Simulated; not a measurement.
# CH5ClSn: molecular dynamics, part 2 of 2

The plan is to follow the molecule's vibrations and see whether its bonds hold. The start is relaxed first. Runs: 150 steps of 0.25 fs under a Langevin thermostat, set from 500 K to 10 K by a schedule; 150 steps of 0.5 fs under a Langevin thermostat at 3000 K. SMILES of the start: [CH3][SnH2][Cl].

RKS BHLYP-D4/def2-SVP.

**6. Frames from the trajectory**

Extended XYZ, with forces in eV/Å:

```xyz
8
time_fs=4.8 T=282 dE=0.2305
Sn    0.019    0.065    0.021    1.070    0.645   -1.201
C     0.007    0.000    2.117   -0.627    0.669    0.651
H    -1.023   -0.024    2.458   -0.404   -0.679   -0.086
H     0.556   -0.871    2.464    0.116    0.075    0.275
H     0.307    0.946    2.584    0.803   -0.219   -0.264
H     1.722    0.283   -0.617   -1.330   -0.363    0.404
H    -0.981    1.292   -0.676    0.171   -0.239    0.175
Cl   -0.950   -1.967   -0.726    0.201    0.112    0.047
8
time_fs=9.5 T=421 dE=0.2163
Sn    0.009    0.058    0.022    0.493    0.489   -0.698
C     0.018    0.026    2.109   -2.179    0.359    0.734
H    -1.077   -0.022    2.393    1.218   -0.485   -0.079
H     0.578   -0.830    2.461    0.052   -0.127    0.369
H     0.327    0.969    2.557    0.576   -0.009   -0.129
H     1.595    0.455   -0.519   -0.112   -0.461   -0.175
H    -1.008    1.198   -0.680   -0.320    0.247   -0.050
Cl   -0.933   -1.978   -0.726    0.272   -0.015    0.027
8
time_fs=14.0 T=315 dE=0.2897
Sn   -0.001    0.048    0.024   -1.537    0.373   -0.218
C    -0.003    0.052    2.114    0.838   -0.448   -0.156
H    -1.016   -0.067    2.367   -1.426   -0.064    0.844
H     0.572   -0.776    2.509    0.118   -0.258    0.081
H     0.408    0.969    2.498    0.071    0.554    0.162
H     1.464    0.500   -0.464    1.666   -0.004   -0.850
H    -1.103    1.165   -0.665   -0.017   -0.045    0.138
Cl   -0.915   -1.992   -0.731    0.286   -0.109   -0.002
8
time_fs=18.8 T=325 dE=0.2886
Sn   -0.015    0.032    0.027    0.253    1.369   -0.966
C    -0.037    0.082    2.120   -0.735   -1.244    1.699
H    -1.101   -0.103    2.496    1.468    0.675   -0.414
H     0.566   -0.745    2.558   -0.302    0.388   -0.440
H     0.428    1.004    2.500   -0.536   -0.054   -0.145
H     1.601    0.575   -0.513   -0.812   -0.719    0.063
H    -1.166    1.166   -0.638    0.350   -0.336    0.196
Cl   -0.901   -2.014   -0.739    0.314   -0.079    0.007
8
time_fs=23.5 T=334 dE=0.2804
Sn   -0.025    0.021    0.031    0.882    0.828   -0.215
C    -0.083    0.102    2.146    1.498    0.302   -0.136
H    -1.023   -0.021    2.575   -2.103   -0.218    0.426
H     0.519   -0.679    2.565    0.629   -0.572    0.226
H     0.309    1.048    2.524    0.140    0.144   -0.265
H     1.600    0.543   -0.546   -0.938   -0.760    0.244
H    -1.104    1.147   -0.575   -0.394    0.316   -0.305
Cl   -0.888   -2.030   -0.749    0.285   -0.040    0.026
8
time_fs=28.0 T=370 dE=0.2285
Sn   -0.034    0.015    0.034   -1.573    0.044    1.009
C    -0.118    0.129    2.179   -0.488   -0.757    0.896
H    -1.135    0.024    2.658    0.951   -0.106   -0.857
H     0.550   -0.649    2.601   -0.369    0.442   -0.068
H     0.247    1.109    2.491    0.213    0.079   -0.127
H     1.425    0.404   -0.536    1.510   -0.046   -0.580
H    -1.099    1.170   -0.536   -0.463    0.314   -0.340
Cl   -0.877   -2.044   -0.762    0.219    0.031    0.067
8
time_fs=32.8 T=445 dE=0.1119
Sn   -0.048    0.011    0.038   -1.085    0.613    0.335
C    -0.156    0.152    2.215    0.949    0.549   -1.128
H    -1.147    0.040    2.611   -0.556   -0.168    0.088
H     0.540   -0.556    2.633    0.148   -0.352    0.397
H     0.219    1.168    2.409   -0.162   -0.212    0.134
H     1.476    0.253   -0.646    0.239   -0.092    0.016
H    -1.168    1.219   -0.553    0.361   -0.417    0.044
Cl   -0.864   -2.060   -0.773    0.105    0.078    0.115
8
time_fs=37.5 T=290 dE=0.2376
Sn   -0.062    0.010    0.043    0.547    0.188   -0.485
C    -0.176    0.176    2.232    0.030   -1.006   -0.799
H    -1.222    0.039    2.567    0.598    0.078   -0.163
H     0.521   -0.519    2.726   -0.401    0.202   -0.133
H     0.165    1.184    2.373    0.054    0.697    0.440
H     1.582    0.100   -0.761   -1.262    0.056    0.821
H    -1.181    1.192   -0.596    0.427   -0.341    0.114
Cl   -0.849   -2.076   -0.782    0.007    0.126    0.205
```

On run 1: Under a schedule from 500 to 10 K over 38 fs, the atoms average 322 K over the last tenth of the run. Such a rate, of order 10^16 K/s, is far beyond any furnace or quench, and the atoms lag the set-point. The bonds all hold.

**7. Run 2**

150 steps of 0.5 fs under a Langevin thermostat at 3000 K, starting from the last frame of an earlier run, with new velocities.

Input file input.yaml:

```yaml
crystal:
  periodic: [false, false, false]
  atoms:
    - { symbol: Sn, position_ang: [-0.062114, 0.010107, 0.043488] }
    - { symbol: C, position_ang: [-0.176329, 0.176546, 2.231667] }
    - { symbol: H, position_ang: [-1.221504, 0.038837, 2.567414] }
    - { symbol: H, position_ang: [0.520925, -0.518871, 2.725737] }
    - { symbol: H, position_ang: [0.164636, 1.183829, 2.373079] }
    - { symbol: H, position_ang: [1.581945, 0.100186, -0.76147] }
    - { symbol: H, position_ang: [-1.181274, 1.192397, -0.595717] }
    - { symbol: Cl, position_ang: [-0.848951, -2.076194, -0.781869] }
basis:
  gaussian: { orbitals: def2-SVP }
hamiltonian:
  xc: { name: BHLYP }
  dispersion: d4
md:
  timestep: 0.5
  n_steps: 150
  ensemble: nvt_langevin
  temperature: 3000.0
  initial_velocities: maxwell_boltzmann
  seed: 819490
  friction: 1.0
```

Command:

```console
$ dft run input.yaml --threads 1 --pin off --max-ram 2048MiB --backend cpu --events-out ev --progress --plain --runs-dir out
```

The log of the run, cut to the lines that bear on the results:

```text
Warning: RAYON_NUM_THREADS=1 ignored (pool sized by the plan → 1); use --threads N
[...]
Functional definition: BHLYP
[...]
975 factors; integrals over basis functions are off by at most 3.4e-4 eV
[...]
mean field -19465.70378925 eV, -715.3514199272 hartree, gradient 8.2e-5 eV, S^2 0.000000; 0 other end points of the search recorded, 0 dependent functions left out
[...]
reference -19465.70396635 eV, -715.3514264353 hartree; 25, 25 occupied and 58, 58 virtual orbitals, 975 factors
md step     0: t =     0.00 fs  T =  2625.0 K  F+E_penalty+E_count = -19465.91454605 eV  E_kin = 2.714460 eV  (24 SCF iters)
[...]
md step    19: t =     9.50 fs  T =  2112.7 K  F+E_penalty+E_count = -19465.04174105 eV  E_kin = 2.184683 eV  (30 SCF iters, 3 dispersion substeps)
[...]
md step    38: t =    19.00 fs  T =  3924.0 K  F+E_penalty+E_count = -19464.15258121 eV  E_kin = 4.057691 eV  (31 SCF iters, 3 dispersion substeps)
[...]
md step    57: t =    28.50 fs  T =  3085.8 K  F+E_penalty+E_count = -19464.50852235 eV  E_kin = 3.190987 eV  (30 SCF iters, 3 dispersion substeps)
[...]
md step    74: t =    37.00 fs  T =  3439.8 K  F+E_penalty+E_count = -19463.86051720 eV  E_kin = 3.557012 eV  (31 SCF iters, 3 dispersion substeps)
md step    75: t =    37.50 fs  T =  4189.0 K  F+E_penalty+E_count = -19464.14034764 eV  E_kin = 4.331803 eV  (31 SCF iters, 3 dispersion substeps)
```

**8. The output, continued: dynamics from the last frame of an earlier run**

Output, continued, cut to the lines that bear on the results:

```text
md step    76: t =    38.00 fs  T =  2976.2 K  F+E_penalty+E_count = -19464.39616736 eV  E_kin = 3.077586 eV  (31 SCF iters, 3 dispersion substeps)
[...]
md step    94: t =    47.00 fs  T =  4075.9 K  F+E_penalty+E_count = -19465.04331860 eV  E_kin = 4.214796 eV  (30 SCF iters, 3 dispersion substeps)
[...]
md step   112: t =    56.00 fs  T =  2878.9 K  F+E_penalty+E_count = -19463.48029650 eV  E_kin = 2.977040 eV  (31 SCF iters, 5 dispersion substeps)
[...]
md step   130: t =    65.00 fs  T =  4487.2 K  F+E_penalty+E_count = -19464.06672213 eV  E_kin = 4.640165 eV  (29 SCF iters, 3 dispersion substeps)
[...]
md step   148: t =    74.00 fs  T =  1811.8 K  F+E_penalty+E_count = -19464.57847354 eV  E_kin = 1.873513 eV  (30 SCF iters, 5 dispersion substeps)
[...]
md step   150: t =    75.00 fs  T =  1478.5 K  F+E_penalty+E_count = -19464.76496945 eV  E_kin = 1.528907 eV  (26 SCF iters, 5 dispersion substeps)
Total energy: -19464.76514048 eV, -715.3169252210 hartree
Atom 0 at    -0.070800    -0.072298    -0.017439 Å, force     2.610760     2.562617    -2.515406 eV/Å
Atom 1 at    -0.428208     0.128991     2.054645 Å, force    -0.852139    -3.195221    -1.645246 eV/Å
Atom 2 at    -1.462505    -0.382823     1.808518 Å, force     1.092229     2.222079     2.055068 eV/Å
Atom 3 at     0.122280    -0.774769     2.398964 Å, force     0.020542     0.971371     0.368416 eV/Å
Atom 4 at    -0.098060     1.087897     2.475079 Å, force    -1.144848    -0.373917     0.162961 eV/Å
Atom 5 at     1.544501    -0.448387    -0.666397 Å, force    -0.458426     0.463577     0.671394 eV/Å
Atom 6 at    -0.509933     1.327388    -1.181919 Å, force    -0.082283    -1.283139     1.178139 eV/Å
Atom 7 at    -0.846472    -2.109943    -0.656074 Å, force    -1.185834    -1.367368    -0.275325 eV/Å
Dipole moment:     0.012823     0.393170     0.463179 e Å
```

It took 5.3 min on 1 thread of Intel Xeon 6975P-C (Granite Rapids), shared host; peak memory 0.18 GiB.

**9. The trajectory**

One step in 8; energies are changes from step 0:

| time (fs) | T (K) | potential energy change (meV/atom) |
| --- | --- | --- |
| 0.0 | 2625 | 0.0 |
| 4.0 | 3049 | 21.4 |
| 8.0 | 2617 | 64.3 |
| 12.0 | 2242 | 149.8 |
| 16.0 | 4308 | 167.5 |
| 20.0 | 2578 | 185.0 |
| 24.0 | 3366 | 125.8 |
| 28.0 | 2570 | 185.6 |
| 32.0 | 3686 | 271.4 |
| 36.0 | 1533 | 282.7 |
| 40.0 | 3605 | 160.3 |
| 44.0 | 3653 | 155.2 |
| 48.0 | 3366 | 99.4 |
| 52.0 | 2530 | 211.8 |
| 56.0 | 2879 | 304.3 |
| 60.0 | 3938 | 163.2 |
| 64.0 | 4541 | 211.5 |
| 68.0 | 3128 | 203.1 |
| 72.0 | 3870 | 277.4 |
| 75.0 | 1479 | 143.7 |

time (fs), T (K) and a bar:
```
      0.0       2625 ##########
      3.5       3091 ##############
      6.5       3396 ################
     10.0       3258 ###############
     13.0       2252 #######
     16.5       3190 ##############
     19.5       2807 ###########
     23.0       1646 #
     26.0       4255 #######################
     29.5       3289 ###############
     32.5       5028 ##############################
     36.0       1533 
     39.0       2209 ######
     42.5       2013 #####
     45.5       3006 #############
     49.0       2877 ############
     52.0       2530 #########
     55.5       2617 ##########
     58.5       2253 #######
     62.0       3490 #################
     65.0       4487 #########################
     68.5       3476 #################
     71.5       2103 #####
     75.0       1479
```

**10. Positions and forces**

Positions (Å) and forces (eV/Å):

```xyz
8
time_fs=9.5 T=2113 dE=0.8728
Sn   -0.062    0.025    0.039    0.377   -2.640    1.335
C    -0.198    0.105    2.232   -2.157    3.812   -5.149
H    -1.248   -0.023    2.271   -1.097   -0.554    1.013
H     0.410   -0.434    2.816    2.416   -1.941    2.379
H    -0.076    1.214    2.095    0.427   -0.849    1.460
H     1.385    0.417   -0.577    1.692   -0.211   -0.513
H    -0.794    1.309   -0.525   -1.852    1.623   -0.760
Cl   -0.830   -2.082   -0.870    0.193    0.760    0.235
8
time_fs=19.0 T=3924 dE=1.7620
Sn   -0.055    0.006   -0.003    0.068   -3.017    2.569
C    -0.308    0.098    2.282    0.409    4.152   -5.722
H    -1.377   -0.090    2.215    0.030    0.698    1.163
H     0.322   -0.232    3.014    1.464   -1.965    1.838
H     0.172    1.208    2.024   -2.316   -2.084    1.550
H     1.394    0.413   -0.539    2.307   -0.208   -0.557
H    -0.654    1.329   -0.606   -2.040    1.866   -0.860
Cl   -0.803   -2.098   -0.866    0.079    0.557    0.018
8
time_fs=28.0 T=2570 dE=1.4846
Sn   -0.054   -0.014   -0.020   -2.444    1.191    2.322
C    -0.280    0.110    2.224    1.003    2.625   -3.309
H    -1.301    0.211    1.958   -1.661   -0.501    1.821
H     0.193   -0.414    3.020   -0.259   -1.236    0.305
H     0.067    1.164    2.262   -0.103   -0.404    0.298
H     1.351    0.138   -0.529    4.458    0.053   -1.556
H    -0.594    1.631   -0.628   -0.463   -1.417    0.421
Cl   -0.765   -2.066   -0.832   -0.532   -0.310   -0.302
8
time_fs=37.5 T=4189 dE=1.7742
Sn   -0.058   -0.050   -0.032   -0.511    2.077    2.246
C    -0.319    0.112    2.246   -2.728    3.418   -3.841
H    -1.644    0.284    2.116    4.400   -1.036    1.670
H     0.315   -0.437    2.935   -0.955   -0.763    0.222
H     0.117    1.175    2.199   -0.916   -1.273    0.576
H     1.458    0.003   -0.586    1.631   -0.110   -0.491
H    -0.624    1.637   -0.529   -0.195   -1.565    0.148
Cl   -0.791   -2.087   -0.782   -0.726   -0.749   -0.530
8
time_fs=47.0 T=4076 dE=0.8712
Sn   -0.049   -0.043   -0.056   -0.828    0.361    2.176
C    -0.306    0.087    2.140   -2.227    3.718   -4.529
H    -1.414   -0.001    1.901    1.093    0.367    1.890
H     0.117   -0.589    2.773    1.140   -2.203    1.725
H     0.067    1.159    2.247   -0.936   -1.431    0.503
H     1.444   -0.106   -0.452    3.200   -0.157   -0.992
H    -0.673    1.339   -0.748   -0.707    0.266   -0.286
Cl   -0.836   -2.096   -0.695   -0.735   -0.920   -0.487
8
time_fs=56.0 T=2879 dE=2.4342
Sn   -0.062   -0.061   -0.064    3.294    0.094    0.221
C    -0.246    0.110    2.101   -2.596   -1.707   -2.780
H    -1.527   -0.353    1.706    3.338    2.427    2.419
H     0.147   -0.771    2.740   -0.214    2.236   -1.047
H     0.115    1.233    1.989   -1.510   -2.374    1.767
H     1.673   -0.114   -0.598   -1.110    0.104    0.181
H    -0.786    1.302   -0.707   -0.505    0.200   -0.286
Cl   -0.829   -2.120   -0.693   -0.699   -0.979   -0.475
8
time_fs=65.5 T=5285 dE=1.9209
Sn   -0.084   -0.066   -0.055   -0.104    1.795    0.725
C    -0.326    0.137    2.080   -4.924   -6.083   -3.799
H    -1.471   -0.533    1.937    3.067    3.011    1.434
H     0.300   -0.595    2.463    1.535   -0.828    1.437
H    -0.195    1.129    2.154   -0.204    3.711    1.442
H     1.341   -0.453   -0.634    2.309   -0.079   -0.662
H    -0.469    1.539   -0.641   -0.490   -0.723   -0.238
Cl   -0.820   -2.158   -0.689   -1.190   -0.803   -0.339
8
time_fs=75.0 T=1479 dE=1.1496
Sn   -0.071   -0.072   -0.017    2.611    2.563   -2.515
C    -0.428    0.129    2.055   -0.852   -3.195   -1.645
H    -1.462   -0.383    1.808    1.092    2.222    2.055
H     0.122   -0.775    2.399    0.021    0.971    0.368
H    -0.098    1.088    2.475   -1.145   -0.374    0.163
H     1.544   -0.448   -0.666   -0.458    0.464    0.671
H    -0.510    1.327   -1.182   -0.082   -1.283    1.178
Cl   -0.847   -2.110   -0.656   -1.186   -1.367   -0.275
```

On run 2: Against a set 3000 K the second half averages 3110 K with a spread of 884 K. A friction of 1 per fs wipes out velocities within 1 fs: the temperature is held, but the motion is overdamped and says nothing of rates. The bonding pattern survives the run.

**11. Results**

The summary covers parts 1 to 2.

```
                               quantity                                     value
                relaxation of the start                  11 moves, 0.091 eV lower
                          run 1: length                      150 steps of 0.25 fs
run 1: temperature, first and last step                             438 and 290 K
        run 1: temperature, second half             mean 369 K, from 290 to 461 K
   run 1: potential energy, second half   +28 meV/atom from this run's first step
          run 1: bonds formed or broken                                         0
                          run 2: length                       150 steps of 0.5 fs
run 2: temperature, first and last step                           2625 and 1479 K
        run 2: temperature, second half          mean 3110 K, from 1426 to 5314 K
   run 2: potential energy, second half  +196 meV/atom from this run's first step
          run 2: bonds formed or broken                                         0
```

What this shows: Mean temperatures of the second halves: 369 K, 3110 K. No bond formed or broke in any run. 75 fs on 8 atoms is far too short and small for converged averages. The nuclei move classically, without zero-point motion, which matters most for hydrogen.
